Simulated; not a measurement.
# Sn3Bi: the cost of one run

Program: an electronic-structure code. Level of theory: DFT PBE, scalar-relativistic, plane waves, PAW. These are calculated values, not measurements.

### Step 1. The structure to begin with

Symmetry: Pm-3m, No. 221, cubic system. Conventional cell: a = 4.893 Å, b = 4.893 Å, c = 4.893 Å, α = 90.00°, β = 90.00°, γ = 90.00°. Sn (site symmetry 4/mmm) is surrounded by 8 Sn at 3.46 Å and 4 Bi at 3.46 Å. Around Bi (site symmetry m-3m) lie 12 Sn at 3.46 Å.

Coordinates:

```cif
data_structure
_symmetry_space_group_name_H-M 'P 1'
_symmetry_Int_Tables_number 1
_cell_length_a 4.8927
_cell_length_b 4.8927
_cell_length_c 4.8927
_cell_angle_alpha 90.000
_cell_angle_beta 90.000
_cell_angle_gamma 90.000
_cell_volume 117.13
loop_
_atom_site_label
_atom_site_type_symbol
_atom_site_fract_x
_atom_site_fract_y
_atom_site_fract_z
_atom_site_occupancy
Sn1 Sn 0.00000 0.50000 0.50000 1
Sn2 Sn 0.50000 0.00000 0.50000 1
Sn3 Sn 0.50000 0.50000 0.00000 1
Bi1 Bi 0.00000 0.00000 0.00000 1
```

The structure comes from the Materials Project (structure only).

### Step 2. A distortion of lower symmetry

Against the listed cell: strain xx, yy, zz, yz, xz, xy = +1.9, +1.9, +1.9, -2.0, +2.0, -2.0 %.

File input.yaml:

```yaml
crystal:
  lattice:
    - [4.9871749785, -0.0978549, 0.0978549]
    - [-0.0978549, 4.9871749785, -0.0978549]
    - [0.0978549, -0.0978549, 4.9871749785]
  atoms:
    - { symbol: Sn, position: [0.0, 0.5, 0.5] }
    - { symbol: Sn, position: [0.5, 0.0, 0.5] }
    - { symbol: Sn, position: [0.5, 0.5, 0.0] }
    - { symbol: Bi, position: [0.0, 0.0, 0.0] }
basis:
  ecutwfc: 420
kpoints:
  mp_grid: { grid: [9, 9, 9] }
hamiltonian:
  xc: pbe
scf:
  occupations: { method: gaussian, width: 0.1 }
output:
  forces: true
  stress: true
  eigenvalues: true
```

The run is started by

```sh
$ dft run input.yaml --threads 1 --pin off --max-ram 1331MiB --backend cpu --events-out ev --progress --plain --runs-dir out
```

**Question.** How long does this run take on 1 thread of an Arm CPU, shared host, and how much memory does it need?

About 22 s, with a peak of 0.53 GiB.
